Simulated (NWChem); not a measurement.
System: CBr3F; SMILES FC(Br)(Br)Br

All runs: NWChem. Medium grid unless said otherwise, to which SCAN and Minnesota functionals are sensitive. All runs use the structure optimised with PBE0/def2-SVP. B3LYP is NWChem's, with the RPA form of VWN correlation. Total energies of different functionals are on different scales.

```
level                                   energy (Ha)  highest occupied level (eV)  orbital gap (eV)  dipole (D)
--------------------------------------  -----------  ---------------------------  ----------------  ----------
LDA (Slater exchange, VWN5)/def2-TZVPD   -7848.8720                        -7.19              3.77        0.35
PBE/def2-TZVPD                           -7859.1631                        -7.03              3.81        0.31
BLYP/def2-TZVPD                          -7860.5115                        -6.86              3.74        0.36
TPSS/def2-TZVPD                          -7860.1886                        -7.15              3.98        0.30
r2SCAN/def2-TZVPD                        -7860.3496                        -7.36              4.20        0.30
B3LYP/def2-TZVPD                         -7860.5301                        -8.06              5.50        0.42
PBE0/def2-TZVPD                          -7859.4223                        -8.33              6.02        0.39
M06-2X/def2-TZVPD                        -7860.5157                        -9.56              8.09        0.46
CAM-B3LYP/def2-TZVPD                     -7860.7835                   (withheld)        (withheld)        0.47
Hartree-Fock/def2-TZVPD                  -7854.5717                       -11.32             12.24        0.54
```

Q: What belongs in the gaps?

A: 
- CAM-B3LYP/def2-TZVPD, highest occupied level (eV): -9.66
- CAM-B3LYP/def2-TZVPD, orbital gap (eV): 8.44
